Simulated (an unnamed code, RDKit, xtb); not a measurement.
# Which structure has the formula CH7AlBN+?, part 2 of 2

Given the formula CH7AlBN+ (charge +1, odd number of electrons) and nothing else, which arrangement of the atoms is the most stable in the gas at 298.15 K, and what are its properties?

xtb, the unnamed code and PySCF; isolated molecules. The steps go on from the part before.

## Step 10: Energies at the top level

Each finalist gets a single point at CCSD(T)/def2-SVP + MP2/def2-TZVPP - MP2/def2-SVP.

c989a, CCSD(T)/def2-SVP:

File input.yaml:

```yaml
crystal:
  periodic: [false, false, false]
  atoms:
    - {symbol: C, position_ang: [2.462898, -0.206031, -0.203887]}
    - {symbol: Al, position_ang: [-1.245608, -0.547723, 0.168641]}
    - {symbol: B, position_ang: [1.265882, -0.389239, -1.151415]}
    - {symbol: "N", position_ang: [0.044125, 0.480072, -1.033217]}
    - {symbol: H, position_ang: [2.351951, 0.525069, 0.610075]}
    - {symbol: H, position_ang: [3.317238, 0.113582, -0.833807]}
    - {symbol: H, position_ang: [2.788099, -1.175980, 0.208674]}
    - {symbol: H, position_ang: [1.191919, -1.227774, -2.011568]}
    - {symbol: H, position_ang: [0.227817, 1.398411, -0.610927]}
    - {symbol: H, position_ang: [-0.426268, 0.643773, -1.931118]}
    - {symbol: H, position_ang: [-0.475797, -1.877921, 0.575811]}
basis:
  gaussian: {orbitals: def2-SVP}
scf: {omitted_lower_state_checks: [cluster_reference]}
correlation: {method: ccsd_t, frozen_orbitals: {C: 1, Al: 5, "N": 1, H: 0, B: 1}}
magnetization: {spin_polarized: true, initial_magnetization: 1}
total_charge: 1
```

On the command line:

```console
$ dft run input.yaml --threads 2 --pin off --max-ram 4350MiB --events-out events.jsonl --progress --plain --runs-dir runs
```

Log, shortened:

```text
Warning: RAYON_NUM_THREADS=2 ignored (pool sized by the plan → 2); use --threads N
Functional definition: HF
  name "HF"
[...]
956 factors; integrals over basis functions are off by at most 1.1e-3 eV
[...]
mean field -9867.58435011 eV, -362.6270363777 hartree, gradient 8.0e-6 eV, S^2 0.755294; 1 other end points of the search recorded, 0 dependent functions left out
8 core orbitals not correlated: weight in the atoms' cores, before any rotation towards them, 1.000 or more for the frozen orbitals, at most 0.000 for the correlated occupied ones
reference -9867.58435011 eV, -362.6270363777 hartree; 11, 10 occupied and 76, 77 virtual orbitals, 956 factors
second order -11.97239671 eV of doubles, -0.00000000 eV of singles
cycle   1  -12.87541309 eV  change   -9.0e-1 eV  update   7.8e-2
[...]
cycle  10  -13.32240979 eV  change    6.8e-6 eV  update   2.2e-5
perturbative correction -0.35584086 eV, -0.0130769103 hartree
Total energy: -9881.26260075 eV, -363.1297028174 hartree
Checks for a lower state left out: cluster_reference
```

Wall time 12 s (2 threads of Arm Neoverse V1, shared host); peak memory 0.67 GiB.

## Step 11: c989a at MP2/def2-TZVPP

input.yaml: that of step 10 with these lines changed.

```diff
@@ -6,3 +6,3 @@
     - {symbol: B, position_ang: [1.265882, -0.389239, -1.151415]}
-    - {symbol: "N", position_ang: [0.044125, 0.480072, -1.033217]}
+    - {symbol: N, position_ang: [0.044125, 0.480072, -1.033217]}
     - {symbol: H, position_ang: [2.351951, 0.525069, 0.610075]}
@@ -15,6 +15,5 @@
 basis:
-  gaussian: {orbitals: def2-SVP}
-scf: {omitted_lower_state_checks: [cluster_reference]}
-correlation: {method: ccsd_t, frozen_orbitals: {C: 1, Al: 5, "N": 1, H: 0, B: 1}}
+  gaussian: {orbitals: def2-TZVPP}
+total_charge: 1
 magnetization: {spin_polarized: true, initial_magnetization: 1}
-total_charge: 1
+correlation: {method: mp2, frozen_orbitals: {C: 1, Al: 5, "N": 1, H: 0, B: 1}}
```

On the command line:

```console
$ dft run input.yaml --threads 2 --pin off --max-ram 4350MiB --events-out events.jsonl --progress --plain --runs-dir runs
```

Log, shortened:

```text
Warning: RAYON_NUM_THREADS=2 ignored (pool sized by the plan → 2); use --threads N
[... 2 set-up lines as earlier in the session ...]
[...]
1352 factors; integrals over basis functions are off by at most 1.2e-3 eV
[...]
mean field -9873.55988539 eV, -362.8466332490 hartree, gradient 4.4e-6 eV, S^2 0.756192; 1 other end points of the search recorded, 0 dependent functions left out
8 core orbitals not correlated: weight in the atoms' cores, before any rotation towards them, 1.000 or more for the frozen orbitals, at most 0.000 for the correlated occupied ones
reference -9873.55988539 eV, -362.8466332490 hartree; 11, 10 occupied and 214, 215 virtual orbitals, 1352 factors
second order -14.67370297 eV of doubles, -0.00000000 eV of singles
Total energy: -9888.23358837 eV, -363.3858818871 hartree
```

It took 6.6 s on 2 threads of Arm Neoverse V1, shared host; peak memory 0.56 GiB.

## Step 12: c818b at CCSD(T)/def2-SVP

File input.yaml:

```yaml
crystal:
  periodic: [false, false, false]
  atoms:
    - {symbol: C, position_ang: [0.566461, -1.207900, 0.970678]}
    - {symbol: Al, position_ang: [1.483653, 0.174501, -0.038242]}
    - {symbol: B, position_ang: [1.017283, 1.694963, -2.380458]}
    - {symbol: "N", position_ang: [0.251995, 0.647231, -1.681965]}
    - {symbol: H, position_ang: [0.843791, 2.829999, -2.033402]}
    - {symbol: H, position_ang: [1.822785, 1.340160, -3.195411]}
    - {symbol: H, position_ang: [0.118645, -0.226183, -2.203791]}
    - {symbol: H, position_ang: [-0.649896, 0.942753, -1.291886]}
    - {symbol: H, position_ang: [-0.414961, -0.835941, 1.312437]}
    - {symbol: H, position_ang: [1.152356, -1.511045, 1.851232]}
    - {symbol: H, position_ang: [0.404769, -2.094641, 0.333596]}
basis:
  gaussian:
    orbitals: def2-SVP
total_charge: 1
magnetization:
  spin_polarized: true
  initial_magnetization: 1
correlation:
  method: ccsd_t
  frozen_orbitals: {C: 1, Al: 5, "N": 1, H: 0, B: 1}
scf:
  omitted_lower_state_checks: [cluster_reference]
```

On the command line:

```console
$ dft run input.yaml --threads 2 --pin off --max-ram 4350MiB --events-out events.jsonl --progress --plain --runs-dir runs
```

Log, shortened:

```text
Warning: RAYON_NUM_THREADS=2 ignored (pool sized by the plan → 2); use --threads N
[... 2 set-up lines as earlier in the session ...]
[...]
959 factors; integrals over basis functions are off by at most 1.0e-3 eV
[...]
mean field -9867.40711381 eV, -362.6205230638 hartree, gradient 1.6e-6 eV, S^2 0.756400; 0 other end points of the search recorded, 0 dependent functions left out
8 core orbitals not correlated: weight in the atoms' cores, before any rotation towards them, 1.000 or more for the frozen orbitals, at most 0.000 for the correlated occupied ones
reference -9867.40711381 eV, -362.6205230638 hartree; 11, 10 occupied and 76, 77 virtual orbitals, 959 factors
second order -11.97892447 eV of doubles, -0.00000000 eV of singles
cycle   1  -12.87853382 eV  change   -9.0e-1 eV  update   7.8e-2
[...]
cycle  11  -13.32106659 eV  change   -1.3e-5 eV  update   1.4e-5
perturbative correction -0.35809161 eV, -0.0131596241 hartree
Total energy: -9881.08627201 eV, -363.1232228557 hartree
Checks for a lower state left out: cluster_reference
```

Wall time 13 s (2 threads of Arm Neoverse V1, shared host); peak memory 0.67 GiB.

## Step 13: Free energies and the winner

Energies in kcal/mol from c989a; G adds the thermal terms to the CCSD(T)/def2-SVP + MP2/def2-TZVPP - MP2/def2-SVP energy.

```tsv
label	SMILES	spin	PBE0-D3(BJ)/def2-SVP	HF/def2-SVP	MP2/def2-SVP	CCSD(T)/def2-SVP + MP2/def2-TZVPP - MP2/def2-SVP	G	share at equilibrium	T1
c989a	CB[NH2+][AlH]	doublet	0.0	0.0	0.0	0.0	0.0	97.9 %	0.012
c818b	B[NH2+][Al][CH3]	doublet	4.3	4.1	3.9	2.3	2.3	2.1 %	0.012
c637b	[H]1[BH]23[CH2][AlH]12[NH2]3 ‡	doublet	12.3	24.5	18.5	13.9	14.8	< 0.1 %	0.014
```

‡ marks the bonded skeleton alone, with all bonds drawn single: no Lewis structure was assigned that passes a check against the bond lengths.

Lowest found: c989a, `CB[NH2+][AlH]`, a doublet of point group C1. Bond lengths: C1–B3 1.538 Å, Al2–N4 2.041 Å, B3–N4 1.504 Å, C1–H5 1.100 Å, C1–H6 1.109 Å, C1–H7 1.103 Å, B3–H8 1.204 Å, N4–H9 1.027 Å, N4–H10 1.027 Å, Al2–H11 1.590 Å. Some angles: C1–B3–N4 121.0°, Al2–N4–B3 105.6°, C1–B3–H8 124.8°, N4–B3–H8 114.1°, B3–C1–H5 117.2°, B3–C1–H6 106.5°, B3–C1–H7 110.8°, Al2–N4–H9 108.7°, Al2–N4–H10 107.8°, B3–N4–H9 113.8°.

```xyz
11

C     2.4629   -0.2060   -0.2039
Al   -1.2456   -0.5477    0.1686
B     1.2659   -0.3892   -1.1514
N     0.0441    0.4801   -1.0332
H     2.3520    0.5251    0.6101
H     3.3172    0.1136   -0.8338
H     2.7881   -1.1760    0.2087
H     1.1919   -1.2278   -2.0116
H     0.2278    1.3984   -0.6109
H    -0.4263    0.6438   -1.9311
H    -0.4758   -1.8779    0.5758
```

## Step 14: Density, orbitals and dipole (PBE0/def2-TZVPD)

File input.yaml:

```yaml
crystal:
  periodic: [false, false, false]
  atoms:
    - {symbol: C, position_ang: [2.462898, -0.206031, -0.203887]}
    - {symbol: Al, position_ang: [-1.245608, -0.547723, 0.168641]}
    - {symbol: B, position_ang: [1.265882, -0.389239, -1.151415]}
    - {symbol: "N", position_ang: [0.044125, 0.480072, -1.033217]}
    - {symbol: H, position_ang: [2.351951, 0.525069, 0.610075]}
    - {symbol: H, position_ang: [3.317238, 0.113582, -0.833807]}
    - {symbol: H, position_ang: [2.788099, -1.175980, 0.208674]}
    - {symbol: H, position_ang: [1.191919, -1.227774, -2.011568]}
    - {symbol: H, position_ang: [0.227817, 1.398411, -0.610927]}
    - {symbol: H, position_ang: [-0.426268, 0.643773, -1.931118]}
    - {symbol: H, position_ang: [-0.475797, -1.877921, 0.575811]}
basis:
  gaussian:
    orbitals: def2-TZVPD
total_charge: 1
magnetization:
  spin_polarized: true
  initial_magnetization: 1
hamiltonian:
  xc: {name: PBE0}
output: {forces: true, orbitals: {seedname: orbitals}}
```

On the command line:

```console
$ dft run input.yaml --threads 2 --pin off --max-ram 4350MiB --events-out events.jsonl --progress --plain --runs-dir runs
```

Log, shortened:

```text
Warning: RAYON_NUM_THREADS=2 ignored (pool sized by the plan → 2); use --threads N
[... 2 set-up lines as earlier in the session ...]
[...]
1169 factors; their error is unknown
[...]
mean field -9901.88389143 eV, -363.8875212720 hartree, gradient 8.5e-5 eV, S^2 0.752809; 0 other end points of the search recorded, 0 dependent functions left out
[...]
reference -9901.88392755 eV, -363.8875225994 hartree; 19, 18 occupied and 198, 199 virtual orbitals, 1169 factors
[...]
Atom 6 at     2.788099    -1.175980     0.208674 Å, force    -0.075377     0.242223    -0.076329 eV/Å
Atom 7 at     1.191919    -1.227774    -2.011568 Å, force     0.004943     0.206392     0.206786 eV/Å
Atom 8 at     0.227817     1.398411    -0.610927 Å, force    -0.067730    -0.242546    -0.085988 eV/Å
Atom 9 at    -0.426268     0.643773    -1.931118 Å, force     0.088181    -0.047778     0.247797 eV/Å
Atom 10 at    -0.475797    -1.877921     0.575811 Å, force    -0.018174     0.040866    -0.019477 eV/Å
Dipole moment:    -0.570642     0.366120    -0.087830 e Å
```

It took 9 s on 2 threads of Arm Neoverse V1, shared host; peak memory 0.61 GiB.

## Step 15: Frequencies after a tight-binding relaxation (GFN2-xTB)

File start.xyz:

```xyz
11
c989a
C      2.462898    -0.206031    -0.203887
Al    -1.245608    -0.547723     0.168641
B      1.265882    -0.389239    -1.151415
N      0.044125     0.480072    -1.033217
H      2.351951     0.525069     0.610075
H      3.317238     0.113582    -0.833807
H      2.788099    -1.175980     0.208674
H      1.191919    -1.227774    -2.011568
H      0.227817     1.398411    -0.610927
H     -0.426268     0.643773    -1.931118
H     -0.475797    -1.877921     0.575811
```

On the command line:

```console
$ xtb start.xyz --gfn 2 --ohess tight --chrg 1 --uhf 1
```

Log, shortened:

```text
[...]
         ::                     SUMMARY                     ::
         :::::::::::::::::::::::::::::::::::::::::::::::::::::
         :: total energy             -10.473869218836 Eh    ::
         :: gradient norm              0.000073442034 Eh/a0 ::
         :: HOMO-LUMO gap              2.073359852052 eV    ::
         ::.................................................::
         :: SCC energy               -10.601952073307 Eh    ::
         :: -> isotropic ES            0.127029713041 Eh    ::
         :: -> anisotropic ES         -0.005579412473 Eh    ::
         :: -> anisotropic XC          0.002033229954 Eh    ::
         :: -> dispersion             -0.004804210261 Eh    ::
         :: repulsion energy           0.128082854471 Eh    ::
         :: add. restraining           0.000000000000 Eh    ::
         :: total charge               1.000000000000 e     ::
         :::::::::::::::::::::::::::::::::::::::::::::::::::::
[...]
          | TOTAL ENERGY              -10.473869218837 Eh   |
          | TOTAL ENTHALPY            -10.386691116638 Eh   |
          | TOTAL FREE ENERGY         -10.425907277727 Eh   |
          | GRADIENT NORM               0.000073447427 Eh/α |
[...]
```

## Step 16: One electron fewer at the same geometry (PBE0/def2-TZVPD)

input.yaml: that of step 14 with these lines changed.

```diff
@@ -6,3 +6,3 @@
     - {symbol: B, position_ang: [1.265882, -0.389239, -1.151415]}
-    - {symbol: "N", position_ang: [0.044125, 0.480072, -1.033217]}
+    - {symbol: N, position_ang: [0.044125, 0.480072, -1.033217]}
     - {symbol: H, position_ang: [2.351951, 0.525069, 0.610075]}
@@ -17,8 +17,4 @@
     orbitals: def2-TZVPD
-total_charge: 1
-magnetization:
-  spin_polarized: true
-  initial_magnetization: 1
+total_charge: 2
 hamiltonian:
   xc: {name: PBE0}
-output: {forces: true, orbitals: {seedname: orbitals}}
```

On the command line:

```console
$ dft run input.yaml --threads 2 --pin off --max-ram 4350MiB --events-out events.jsonl --progress --plain --runs-dir runs
```

Log, shortened:

```text
Warning: RAYON_NUM_THREADS=2 ignored (pool sized by the plan → 2); use --threads N
[... 2 set-up lines as earlier in the session ...]
[...]
1169 factors; their error is unknown
[...]
mean field -9888.10766070 eV, -363.3812541307 hartree, gradient 7.6e-5 eV, S^2 0.000000; 0 other end points of the search recorded, 0 dependent functions left out
reference -9888.10769679 eV, -363.3812554568 hartree; 18, 18 occupied and 199, 199 virtual orbitals, 1169 factors
Total energy: -9888.10769679 eV, -363.3812554568 hartree
```

It took 3.9 s on 2 threads of Arm Neoverse V1, shared host.

Difference from the parent: 13.78 eV. Only this spin of the product was run; a higher spin can lie lower.

## Step 17: One electron more at the same geometry (PBE0/def2-TZVPD)

File input.yaml:

```yaml
crystal:
  periodic: [false, false, false]
  atoms:
    - symbol: C
      position_ang: [2.462898, -0.206031, -0.203887]
    - symbol: Al
      position_ang: [-1.245608, -0.547723, 0.168641]
    - symbol: B
      position_ang: [1.265882, -0.389239, -1.151415]
    - symbol: "N"
      position_ang: [0.044125, 0.480072, -1.033217]
    - symbol: H
      position_ang: [2.351951, 0.525069, 0.610075]
    - symbol: H
      position_ang: [3.317238, 0.113582, -0.833807]
    - symbol: H
      position_ang: [2.788099, -1.175980, 0.208674]
    - symbol: H
      position_ang: [1.191919, -1.227774, -2.011568]
    - symbol: H
      position_ang: [0.227817, 1.398411, -0.610927]
    - symbol: H
      position_ang: [-0.426268, 0.643773, -1.931118]
    - symbol: H
      position_ang: [-0.475797, -1.877921, 0.575811]
basis:
  gaussian:
    orbitals: def2-TZVPD
hamiltonian:
  xc: pbe0
scf:
  lower_state_search: off
```

On the command line:

```console
$ dft run input.yaml --threads 2 --pin off --max-ram 4350MiB --events-out events.jsonl --progress --plain --runs-dir runs
```

Log, shortened:

```text
Warning: RAYON_NUM_THREADS=2 ignored (pool sized by the plan → 2); use --threads N
[... 2 set-up lines as earlier in the session ...]
[...]
1169 factors; their error is unknown
[...]
mean field -9908.14914166 eV, -364.1177649714 hartree, gradient 1.3e-6 eV, S^2 0.000000; 0 other end points of the search recorded, 0 dependent functions left out
reference -9908.14918436 eV, -364.1177665406 hartree; 19, 19 occupied and 198, 198 virtual orbitals, 1169 factors
Total energy: -9908.14918436 eV, -364.1177665406 hartree
Checks for a lower state left out: stability, starts, cluster_reference, orbital_swaps, neighbouring_geometries, increment
```

Run time: 2.5 s. Hardware: 2 threads of Arm Neoverse V1, shared host.

Parent less the species with the added electron: 6.27 eV.

## Step 18: The quartet at the same geometry (PBE0/def2-TZVPD)

input.yaml: that of step 17 with these lines changed.

```diff
@@ -9,3 +9,3 @@
       position_ang: [1.265882, -0.389239, -1.151415]
-    - symbol: "N"
+    - symbol: N
       position_ang: [0.044125, 0.480072, -1.033217]
@@ -28,5 +28,7 @@
     orbitals: def2-TZVPD
+total_charge: 1
+magnetization:
+  spin_polarized: true
+  initial_magnetization: 3
 hamiltonian:
   xc: pbe0
-scf:
-  lower_state_search: off
```

On the command line:

```console
$ dft run input.yaml --threads 2 --pin off --max-ram 4350MiB --events-out events.jsonl --progress --plain --runs-dir runs
```

Log, shortened:

```text
Warning: RAYON_NUM_THREADS=2 ignored (pool sized by the plan → 2); use --threads N
[... 2 set-up lines as earlier in the session ...]
[...]
1169 factors; their error is unknown
[...]
mean field -9896.52871729 eV, -363.6907222525 hartree, gradient 4.6e-5 eV, S^2 3.752113; 2 other end points of the search recorded, 0 dependent functions left out
reference -9896.52875507 eV, -363.6907236407 hartree; 20, 17 occupied and 197, 200 virtual orbitals, 1169 factors
Total energy: -9896.52875507 eV, -363.6907236407 hartree
```

Run time: 11 s. Hardware: 2 threads of Arm Neoverse V1, shared host; peak memory 0.62 GiB.

It lies 5.36 eV above the doublet.

## Step 19: Outcome

This closing draws on all 2 parts.

| quantity | value |
| --- | --- |
| lowest structure found | CB[NH2+][AlH], doublet, C1 |
| next finalist | B[NH2+][Al][CH3], doublet, 2.3 kcal/mol higher in G |
| share at equilibrium, among the finalists | 97.9 % |
| funnel | 194 starts, 90 minima at GFN2-xTB, 17 screening runs, 3 rescued, 6 relaxed, 3 ranked |
| harmonic wavenumbers, lowest and highest (PBE0-D3(BJ)/def2-SVP) | 83 and 3534 cm⁻¹ |
| rotational constants, same geometry | 0.3986, 0.0996, 0.08896 cm⁻¹ |
| HOMO energy (highest over α and β) (PBE0/def2-TZVPD) | -11.50 eV |
| LUMO energy (lowest over α and β) (PBE0/def2-TZVPD) | -8.04 eV |
| vertical ionisation energy (to the singlet ion of charge +2) | 13.78 eV |
| vertical recombination energy (electron added) | 6.27 eV |
| vertical quartet less doublet | +5.36 eV |

What this shows: The search ends on `CB[NH2+][AlH]`. The margin, 2.3 kcal/mol, is modest. PBE0-D3(BJ)/def2-SVP, HF/def2-SVP and MP2/def2-SVP already put its bonding pattern lowest among the structures in one piece. 13 minima inside the window were never screened. Lowest found is not proven lowest: the search is finite, and each finalist counts with one conformer. Patterns outside the rules of the enumeration were met only by chance.
